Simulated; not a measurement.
# B: structure types compared, part 2 of 4

2 trial structures of B are relaxed, then compared.

DFT PBE, scalar-relativistic, plane waves, PAW. Earlier steps stand in the parts before.

## (4) Full relaxation (candidate A)

input.yaml reads:

```yaml
crystal:
  lattice:
    - [-0.9908442122, 0.9908442122, 1.5047860826]
    - [0.9908442122, -0.9908442122, 1.5047860826]
    - [0.9908442122, 0.9908442122, -1.5047860826]
  atoms:
    - { symbol: B, position: [0.0, 0.0, 0.0] }
basis:
  ecutwfc: 420
kpoints:
  mp_grid: { grid: [30, 30, 30] }
hamiltonian:
  xc: pbe
scf:
  occupations: { method: gaussian, width: 0.1 }
output:
  forces: true
  stress: true
  eigenvalues: true
relax:
  adjacent_minimum: "off"
  f_tol: 0.01
  max_steps: 80
  cell: { stress_tol: 0.05 }
```

Log:

```text
Warning: RAYON_NUM_THREADS=1 ignored (pool sized by the plan → 1); use --threads N
Engine: dft, aarch64-unknown-linux-gnu
Pseudopotentials: kind: paw
Pseudopotential: B, paw, valence charge 3, recommended cutoff 420 eV (normal), B.paw
Functional definition: PBE
  parameter kappa = 0.804
  parameter beta = 0.06672455060314922
  exchange = pbe_x(kappa = kappa, mu = beta*pi^2/3)
  correlation = pbe_c(beta = beta)
Crystal: 1 atoms, lattice volume = 5.909 Å³
Basis set: ecut = 420 eV, 121 PW (Γ), exchange–correlation on 30×30×30 points (8 copies of the dense FFT grid, shifted against one another)
Bands: 6, of which v1, the nominal top of the filled ones, is band 2 counted from 1 (1 counted from 0)
Symmetry: 16 space group operations
Space group: I4/mmm (ITA 139), of the structure as read, at distance tolerance 1.8e-5 Å
k-points: 1992 of 27000
Non-local potential: B, projectors of the file, l = 0: 2, l = 1: 2, l = 2: 1
PAW form: soft (Blöchl's): semilocal exchange-correlation on the pseudo side does not see the compensation charge
PAW one-centre angular grid: B, 110 points (default); XC on 64 Gauss nodes
Initial density: superposition of atomic densities (neutral atoms: chi_scale 0, normalization atom), corrected by the library's trained network
Initial wavefunctions: pseudopotential atomic-orbital guess
Functional: x = pbe(κ = 0.804, μ = 0.2195149727645171), c = pbe(β = 0.06672455060314922)
SCF iter   1: F=—  HF=-154.549071 eV  |F-HF|=—  |Δ(HF+E_count)|=         —  Δρ=3.30e-3  dr2=2.46e-4  ethr=1.77e-3  ⟨swp⟩=4.5  Hψ=88733  notcnv=0
preconditioner: auto → none  [metal: Δε(μ)=0.013 eV  Ē_g=24.262 eV  σ=0.100 eV  W_gap=0.08  n_scr=0 (ndim 8)  ℏωp=26.5 eV  f_vac=0.000  D(μ)=0.18/eV (n_scr^D=0)]
SCF iter   2: F=—  HF=-154.549085 eV  |F-HF|=—  |Δ(HF+E_count)|=   1.39e-5  Δρ=1.55e-3  dr2=5.03e-5  ethr=8.20e-6  ⟨swp⟩=1.0  Hψ=27893  notcnv=0
SCF iter   3: F=—  HF=-154.549107 eV  |F-HF|=—  |Δ(HF+E_count)|=   2.24e-5  Δρ=1.26e-4  dr2=3.85e-7  ethr=1.68e-6  ⟨swp⟩=1.0  Hψ=10993  notcnv=0
iter 4 did not close the SCF: its close was put off for the readings that it lacked (scf_convergence_deferred on its scf_iter line)
SCF iter   4: F=-154.549107 eV  HF=-154.549107 eV  |F-HF|=3.98e-11  |Δ(HF+E_count)|=   6.15e-8  Δρ=1.07e-5  dr2=3.69e-9  ethr=1.28e-8  ⟨swp⟩=1.0  Hψ=10993  notcnv=0
iter 5 did not close the SCF: its close was put off for the readings that it lacked (scf_convergence_deferred on its scf_iter line)
SCF iter   5: F=-154.549107 eV  HF=-154.549107 eV  |F-HF|=7.39e-13  |Δ(HF+E_count)|=  7.36e-11  Δρ=1.19e-6  dr2=4.28e-11  ethr=1.23e-10  ⟨swp⟩=1.0  Hψ=11036  notcnv=0
SCF iter   6: F=-154.549107 eV  HF=-154.549107 eV  |F-HF|=5.68e-14  |Δ(HF+E_count)|=  3.98e-13  Δρ=2.28e-8  dr2=7.54e-15  ethr=1.43e-12  ⟨swp⟩=1.9  Hψ=38456  notcnv=0
SCF 1 converged in 6 iterations: F = -154.549107 eV  dr2 = 7.54e-15
relax step   1: F+E_penalty+E_count = -154.54910735 eV  Δ(F+E_penalty+E_count) = +0.000e0 eV  max|allowed force component| = 0.000e0 eV/Å  Δτ_max = 0.0000 Å  P = +0.261 GPa  Ω = 5.909 Å³  (6 SCF iters, dr2 threshold 1.00e-7 eV, accepted)
Basis set: ecut = 420 eV, 113 PW (Γ), exchange–correlation on 30×30×30 points (8 copies of the dense FFT grid, shifted against one another)
Initial density: handed on by an earlier stage of this run
Initial wavefunctions: those handed on with the density
iter 1 solved again at ethr=5.27e-6 eV; its pass at ethr=3.10e-3 eV (dr2=1.58e-4 eV) is discarded
SCF iter   1: F=—  HF=-154.555296 eV  |F-HF|=—  |Δ(HF+E_count)|=         —  Δρ=2.48e-3  dr2=1.68e-4  ethr=5.27e-6  ⟨swp⟩=2.0  Hψ=111326  notcnv=0
preconditioner: auto → none  [metal: Δε(μ)=0.010 eV  Ē_g=24.268 eV  σ=0.100 eV  W_gap=0.06  n_scr=0 (ndim 8)  ℏωp=26.5 eV  f_vac=0.000  D(μ)=0.15/eV (n_scr^D=0)]
SCF iter   2: F=—  HF=-154.555277 eV  |F-HF|=—  |Δ(HF+E_count)|=   1.90e-5  Δρ=1.19e-3  dr2=3.84e-5  ethr=5.27e-6  ⟨swp⟩=1.0  Hψ=11952  notcnv=0
SCF iter   3: F=—  HF=-154.555272 eV  |F-HF|=—  |Δ(HF+E_count)|=   4.83e-6  Δρ=1.03e-5  dr2=1.47e-9  ethr=3.33e-9  ⟨swp⟩=3.0  Hψ=35845  notcnv=0
SCF iter   4: F=-154.555272 eV  HF=-154.555272 eV  |F-HF|=4.86e-11  |Δ(HF+E_count)|=   1.75e-9  Δρ=1.67e-6  dr2=3.61e-11  ethr=4.89e-11  ⟨swp⟩=1.4  Hψ=32750  notcnv=0
SCF 2 converged in 4 iterations: F = -154.555272 eV  dr2 = 3.61e-11
relax step   2: F+E_penalty+E_count = -154.55527186 eV  Δ(F+E_penalty+E_count) = -6.165e-3 eV  max|allowed force component| = 0.000e0 eV/Å  Δτ_max = 0.0000 Å  P = -0.392 GPa  Ω = 5.909 Å³  energy of the carried Pulay correction = +2.068e-5 eV  (4 SCF iters, dr2 threshold 1.00e-7 eV, accepted)
Crystal: 1 atoms, lattice volume = 5.855 Å³
iter 1 solved again at ethr=9.86e-6 eV; its pass at ethr=3.10e-3 eV (dr2=2.96e-4 eV) is discarded
SCF iter   1: F=—  HF=-154.558334 eV  |F-HF|=—  |Δ(HF+E_count)|=         —  Δρ=3.45e-3  dr2=3.14e-4  ethr=9.86e-6  ⟨swp⟩=1.7  Hψ=111027  notcnv=0
preconditioner: auto → none  [metal: Δε(μ)=0.007 eV  Ē_g=24.428 eV  σ=0.100 eV  W_gap=0.04  n_scr=0 (ndim 8)  ℏωp=26.6 eV  f_vac=0.000  D(μ)=0.22/eV (n_scr^D=0)]
SCF iter   2: F=—  HF=-154.558302 eV  |F-HF|=—  |Δ(HF+E_count)|=   3.23e-5  Δρ=1.66e-3  dr2=7.24e-5  ethr=9.86e-6  ⟨swp⟩=1.0  Hψ=11952  notcnv=0
SCF iter   3: F=—  HF=-154.558293 eV  |F-HF|=—  |Δ(HF+E_count)|=   8.67e-6  Δρ=1.54e-5  dr2=3.87e-9  ethr=3.33e-9  ⟨swp⟩=3.2  Hψ=39178  notcnv=0
SCF iter   4: F=-154.558293 eV  HF=-154.558293 eV  |F-HF|=9.98e-11  |Δ(HF+E_count)|=   2.54e-9  Δρ=2.68e-6  dr2=1.05e-10  ethr=1.29e-10  ⟨swp⟩=1.9  Hψ=32837  notcnv=0
SCF 3 converged in 4 iterations: F = -154.558293 eV  dr2 = 1.05e-10
relax step   3: F+E_penalty+E_count = -154.55829335 eV  Δ(F+E_penalty+E_count) = -3.021e-3 eV  max|allowed force component| = 0.000e0 eV/Å  Δτ_max = 0.0000 Å  P = +1.565 GPa  Ω = 5.855 Å³  energy of the carried Pulay correction = +1.358e-4 eV  (4 SCF iters, dr2 threshold 1.00e-7 eV, accepted)
Crystal: 1 atoms, lattice volume = 5.888 Å³
iter 1 solved again at ethr=1.35e-7 eV; its pass at ethr=3.10e-3 eV (dr2=4.06e-6 eV) is discarded
SCF iter   1: F=—  HF=-154.558409 eV  |F-HF|=—  |Δ(HF+E_count)|=         —  Δρ=3.79e-4  dr2=4.09e-6  ethr=1.35e-7  ⟨swp⟩=1.3  Hψ=101081  notcnv=0
preconditioner: auto → none  [metal: Δε(μ)=0.001 eV  Ē_g=24.331 eV  σ=0.100 eV  W_gap=0.00  n_scr=0 (ndim 8)  ℏωp=26.5 eV  f_vac=0.000  D(μ)=0.22/eV (n_scr^D=0)]
SCF iter   2: F=—  HF=-154.558409 eV  |F-HF|=—  |Δ(HF+E_count)|=   3.69e-7  Δρ=1.83e-4  dr2=9.25e-7  ethr=1.35e-7  ⟨swp⟩=1.0  Hψ=11952  notcnv=0
SCF iter   3: F=-154.558409 eV  HF=-154.558409 eV  |F-HF|=7.05e-11  |Δ(HF+E_count)|=   2.70e-7  Δρ=5.34e-6  dr2=6.17e-10  ethr=3.33e-9  ⟨swp⟩=3.0  Hψ=35642  notcnv=0
SCF 4 converged in 3 iterations: F = -154.558409 eV  dr2 = 6.17e-10
relax step   4: F+E_penalty+E_count = -154.55840861 eV  Δ(F+E_penalty+E_count) = -1.153e-4 eV  max|allowed force component| = 0.000e0 eV/Å  Δτ_max = 0.0000 Å  P = -0.012 GPa  Ω = 5.888 Å³  energy of the carried Pulay correction = +8.294e-5 eV  (3 SCF iters, dr2 threshold 1.00e-7 eV, accepted)
iter 1 solved again at ethr=9.41e-10 eV; its pass at ethr=3.10e-3 eV (dr2=2.82e-8 eV) is discarded
SCF iter   1: F=—  HF=-154.558409 eV  |F-HF|=—  |Δ(HF+E_count)|=         —  Δρ=3.47e-5  dr2=3.05e-8  ethr=9.41e-10  ⟨swp⟩=2.2  Hψ=105265  notcnv=0
preconditioner: auto → none  [metal: Δε(μ)=0.004 eV  Ē_g=24.331 eV  σ=0.100 eV  W_gap=0.02  n_scr=0 (ndim 8)  ℏωp=26.5 eV  f_vac=0.000  D(μ)=0.22/eV (n_scr^D=0)]
SCF iter   2: F=-154.558410 eV  HF=-154.558410 eV  |F-HF|=6.91e-10  |Δ(HF+E_count)|=   6.51e-7  Δρ=1.68e-5  dr2=7.07e-9  ethr=4.92e-10  ⟨swp⟩=2.0  Hψ=32846  notcnv=0
SCF 5 converged in 2 iterations: F = -154.558410 eV  dr2 = 7.07e-9
relax step   5: F+E_penalty+E_count = -154.55840993 eV  Δ(F+E_penalty+E_count) = -1.319e-6 eV  max|allowed force component| = 0.000e0 eV/Å  Δτ_max = 0.0000 Å  P = +0.006 GPa  Ω = 5.888 Å³  energy of the carried Pulay correction = +8.384e-5 eV  (2 SCF iters, dr2 threshold 1.48e-8 eV, accepted)
Initial wavefunctions: pseudopotential atomic-orbital guess (no wavefunctions were taken with the density)
iter 1 solved again at ethr=2.47e-8 eV; its pass at ethr=3.10e-3 eV (dr2=7.42e-7 eV) is discarded
SCF iter   1: F=—  HF=-154.558420 eV  |F-HF|=—  |Δ(HF+E_count)|=         —  Δρ=1.11e-4  dr2=7.89e-8  ethr=2.47e-8  ⟨swp⟩=2.0  Hψ=120173  notcnv=0
preconditioner: auto → none  [metal: Δε(μ)=0.005 eV  Ē_g=24.331 eV  σ=0.100 eV  W_gap=0.03  n_scr=0 (ndim 8)  ℏωp=26.5 eV  f_vac=0.000  D(μ)=0.22/eV (n_scr^D=0)]
SCF iter   2: F=—  HF=-154.558421 eV  |F-HF|=—  |Δ(HF+E_count)|=   9.30e-7  Δρ=5.67e-5  dr2=2.07e-8  ethr=2.63e-9  ⟨swp⟩=1.0  Hψ=11957  notcnv=0
SCF iter   3: F=-154.558421 eV  HF=-154.558421 eV  |F-HF|=4.52e-12  |Δ(HF+E_count)|=   9.62e-8  Δρ=4.13e-7  dr2=1.37e-12  ethr=1.00e-12  ⟨swp⟩=3.4  Hψ=39951  notcnv=0
SCF 6 converged in 3 iterations: F = -154.558421 eV  dr2 = 1.37e-12
relax step   6: F+E_penalty+E_count = -154.55842114 eV  Δ(F+E_penalty+E_count) = -1.121e-5 eV  max|allowed force component| = 0.000e0 eV/Å  Δτ_max = 0.0000 Å  P = -0.007 GPa  Ω = 5.888 Å³  stress off target by 1.13e-1 GPa  SCF on the basis re-selected at this cell (its energy is not comparable with the rows above)  (3 SCF iters)
basis re-selected at this cell: Δ(F+E_penalty+E_count) = -1.121e-5 eV, ΔP = -0.013 GPa vs the last step (what re-selecting the basis moved, of the pressure what is left beyond the Pulay correction that the steps carried, after the strain that the cell walked since its last selection, with what the two solves' SCF thresholds leave and, on support functions, any second-order correction that the steps lacked; it is no measure of the basis error at this ecutwfc). This SCF's stress stands 1.13e-1 GPa from its target on what of the cell is left free (relax.cell.stress_tol is 5.00e-2 GPa) and its largest allowed force component is 0.00e0 eV/Å (relax.f_tol is 1.00e-2 eV/Å): not within both, so this SCF does not close the relaxation
iter 1 solved again at ethr=2.49e-9 eV; its pass at ethr=3.10e-3 eV (dr2=7.46e-8 eV) is discarded
SCF iter   1: F=—  HF=-154.558422 eV  |F-HF|=—  |Δ(HF+E_count)|=         —  Δρ=5.59e-5  dr2=8.06e-8  ethr=2.49e-9  ⟨swp⟩=2.2  Hψ=105233  notcnv=0
preconditioner: auto → none  [metal: Δε(μ)=0.002 eV  Ē_g=24.330 eV  σ=0.100 eV  W_gap=0.01  n_scr=0 (ndim 8)  ℏωp=26.5 eV  f_vac=0.000  D(μ)=0.22/eV (n_scr^D=0)]
SCF iter   2: F=-154.558423 eV  HF=-154.558423 eV  |F-HF|=2.08e-9  |Δ(HF+E_count)|=   6.47e-7  Δρ=2.70e-5  dr2=1.86e-8  ethr=1.07e-9  ⟨swp⟩=2.0  Hψ=32868  notcnv=0
SCF 7 converged in 2 iterations: F = -154.558423 eV  dr2 = 1.86e-8
relax step   7: F+E_penalty+E_count = -154.55842268 eV  Δ(F+E_penalty+E_count) = -1.536e-6 eV  max|allowed force component| = 0.000e0 eV/Å  Δτ_max = 0.0000 Å  P = +0.001 GPa  Ω = 5.888 Å³  energy of the carried Pulay correction = +3.775e-7 eV  (2 SCF iters, dr2 threshold 3.20e-8 eV, accepted)
iter 1 solved again at ethr=2.20e-8 eV; its pass at ethr=3.10e-3 eV (dr2=6.60e-7 eV) is discarded
SCF iter   1: F=—  HF=-154.558423 eV  |F-HF|=—  |Δ(HF+E_count)|=         —  Δρ=2.72e-5  dr2=1.88e-8  ethr=2.20e-8  ⟨swp⟩=2.1  Hψ=120293  notcnv=0
SCF iter   2: F=—  HF=-154.558423 eV  |F-HF|=—  |Δ(HF+E_count)|=   6.53e-7  Δρ=1.31e-5  dr2=4.31e-9  ethr=6.26e-10  ⟨swp⟩=1.0  Hψ=11952  notcnv=0
SCF iter   3: F=-154.558423 eV  HF=-154.558423 eV  |F-HF|=3.41e-13  |Δ(HF+E_count)|=  3.65e-10  Δρ=1.81e-7  dr2=6.98e-13  ethr=1.00e-12  ⟨swp⟩=3.9  Hψ=38255  notcnv=0
SCF 8 converged in 3 iterations: F = -154.558423 eV  dr2 = 6.98e-13
relax step   8: F+E_penalty+E_count = -154.55842336 eV  Δ(F+E_penalty+E_count) = -6.876e-7 eV  max|allowed force component| = 0.000e0 eV/Å  Δτ_max = 0.0000 Å  P = +0.000 GPa  Ω = 5.888 Å³  stress off target by 4.77e-3 GPa  SCF on the basis re-selected at this cell (its energy is not comparable with the rows above)  (3 SCF iters)
basis re-selected at this cell: Δ(F+E_penalty+E_count) = -6.876e-7 eV, ΔP = -0.000 GPa vs the last step (what re-selecting the basis moved, of the pressure what is left beyond the Pulay correction that the steps carried, after the strain that the cell walked since its last selection, with what the two solves' SCF thresholds leave and, on support functions, any second-order correction that the steps lacked; it is no measure of the basis error at this ecutwfc). This SCF's stress stands 4.77e-3 GPa from its target on what of the cell is left free (relax.cell.stress_tol is 5.00e-2 GPa) and its largest allowed force component is 0.00e0 eV/Å (relax.f_tol is 1.00e-2 eV/Å): within both
SCF converged after 3 iterations
Free energy (F): -154.558423 eV
Harris-Foulkes:  -154.558423 eV  (|F-HF|=3.41e-13)
Internal energy: -154.557299 eV  (E = F + TS)
E sigma→0 (E₀):  -154.557861 eV
Entropy (-TS):   -0.001124 eV (-1.124 meV/atom)
Fermi energy:    14.498630 eV
--- Per-component energies (eV) ---
  E_band       = 19.064025
  E_kinetic    = 48.814042
  E_local      = -0.380589  (includes V_loc(G=0)·N_el)
  E_nonlocal   = 11.273876
  E_hartree    = 0.253544
  E_xc         = -32.493297
  E_vxc        = -38.687444  (∫ρ·V_xc dr)
  E_paw        = -78.377945  (= ΣΔE_a)
  E_vpaw       = -2.462947  (= ΣTr[D̂ρ^β])
  E_aug_tail   = -0.000002  (compensation charges beyond the density's cutoff)
  E_ewald      = -103.646928
  E_smearing   = -0.001124  (= −TS)
  E_closure    = 0.000000  (closes the sum)
  Σ components = -154.558423   (vs F -154.558423, Δ=0.00e0)
--- Forces (eV/Å), atoms counted from 1 ---
  atom   1  B      0.00000000     0.00000000     0.00000000
  max |Σ_I F_I| component: 6.16e-33 eV/Å
--- Stress (GPa, compression-positive) ---
        0.002994      -0.000000       0.000000
       -0.000000       0.002994       0.000000
       -0.000000      -0.000000      -0.004773
  P = ⅓ Tr σ = 0.0004 GPa (0.004 kbar)
--- Band table (eV; the first three rows and the last of 1992) ---
  k-point 0: bands = ["-4.7280", "30.4437", "30.4528", "30.4528", "46.6997", "46.9915"]
  k-point 1: bands = ["-4.6623", "30.2278", "30.2342", "30.4268", "45.8348", "47.0169"]
  k-point 2: bands = ["-4.4651", "29.6067", "29.6523", "30.3456", "43.8935", "47.9102"]
  k-point 1991: bands = ["6.9337", "13.6310", "20.9462", "20.9462", "30.8715", "35.3057"]
--- Relaxed structure (6 steps of the walk, 6 accepted, 2 SCFs on fresh bases) ---
  F+E_penalty+E_count = -154.55842336 eV   max|allowed force component| = 0.000e0 eV/Å   (the final SCF, on the basis selected at the relaxed cell)
  cell:  # Å, volume = 5.8875 Å³
    - [-1.0063769769873778, 1.0063769769873778, 1.453286375071797]
    - [1.0063769769873778, -1.0063769769873778, 1.453286375071797]
    - [1.0063769769873778, 1.0063769769873778, -1.453286375071797]
  atoms:
    - { symbol: B, position: [0.0, 0.0, 0.0] }
```

It took 72 s on 1 thread of an Arm CPU, shared host; peak memory 0.43 GiB.

Relaxation path:

| step | E - E(step 1) (eV/cell) | largest force component (eV/Å) | pressure (GPa) | volume (Å³) |
| --- | --- | --- | --- | --- |
| 1 | 0.0000 | 0.0000 | 0.26 | 5.91 |
| 2 | -0.0062 | 0.0000 | -0.39 | 5.91 |
| 3 | -0.0092 | 0.0000 | 1.56 | 5.85 |
| 4 | -0.0093 | 0.0000 | -0.01 | 5.89 |
| 5 | -0.0093 | 0.0000 | 0.01 | 5.89 |
| 6 | -0.0093 | 0.0000 | -0.01 | 5.89 |
| 7 | -0.0093 | 0.0000 | 0.00 | 5.89 |
| 8 | -0.0093 | 0.0000 | 0.00 | 5.89 |

Step 1 is the start. Steps 6, 8 each repeat the geometry before them on a plane-wave basis chosen anew, so the energy can jump there without any move.

Lengths and angles in the start's conventional setting:

|  | before | after | change |
| --- | --- | --- | --- |
| a (Å) | 1.982 | 2.013 | +1.6 % |
| b (Å) | 1.982 | 2.013 | +1.6 % |
| c (Å) | 3.010 | 2.907 | -3.4 % |
| volume (Å³/atom) | 5.91 | 5.89 | -0.4 % |
| shortest distance (Å) | 1.982 | 2.013 | +1.6 % |
| space group (0.01 Å) | I4/mmm | I4/mmm | same |

The run keeps the 16 symmetry operations of the start, so it could not have lowered the symmetry.

## (5) Candidate B: alpha-mercury type (R-3m, No. 166)

It takes space group R-3m (No. 166, trigonal). The conventional cell has a = 2.290 Å, b = 2.290 Å, c = 4.436 Å, α = 90.00°, β = 90.00°, γ = 120.00°. Around B (site symmetry -3m) lie 6 B at 1.98 Å.

```
B
1.0
     1.14517    0.66116    1.47879
    -1.14517    0.66116    1.47879
     0.00000   -1.32232    1.47879
B
1
Direct
  0.00000 0.00000 0.00000
```

## (6) Quick check of gap, pressure and forces (candidate B)

input.yaml reads:

```yaml
crystal:
  lattice:
    - [1.1451651497, 0.6611614075, 1.4787851279]
    - [-1.1451651497, 0.6611614075, 1.4787851279]
    - [0.0, -1.3223228149, 1.4787851279]
  atoms:
    - { symbol: B, position: [0.0, 0.0, 0.0] }
basis:
  ecutwfc: 420
kpoints:
  mp_grid: { grid: [9, 9, 9] }
hamiltonian:
  xc: pbe
scf:
  occupations: { method: gaussian, width: 0.1 }
  lower_state_search: "off"
output:
  forces: true
  stress: true
  eigenvalues: true
```

Log (excerpt; [...] marks lines left out):

```text
[...]
SCF converged after 6 iterations
Free energy (F): -154.677453 eV
[...]
E sigma→0 (E₀):  -154.676256 eV
Entropy (-TS):   -0.002394 eV (-2.394 meV/atom)
Fermi energy:    12.554000 eV
[...]
--- Forces (eV/Å), atoms counted from 1 ---
  atom   1  B      0.00000000     0.00000000    -0.00000000
[...]
--- Stress (GPa, compression-positive) ---
       -1.676905      -0.000000       0.000000
       -0.000000      -1.676905      -0.000000
        0.000000      -0.000000     -61.744867
  P = ⅓ Tr σ = -21.6996 GPa (-216.996 kbar)
--- Band table (eV; the first three rows and the last of 85) ---
  k-point 0: bands = ["-5.2662", "24.6858", "24.6858", "28.1172", "38.2115", "38.2115"]
[...]
```

Wall time 0.54 s (1 thread of an Arm CPU, shared host); peak memory 0.23 GiB.

Read-out: pressure -21.7 GPa, largest force 0.00 eV/Å, gap on this mesh none (metal). With stress or forces this large, a rough relaxation on a coarse mesh goes ahead of the careful one.

(Continued in part 3 of 4.)
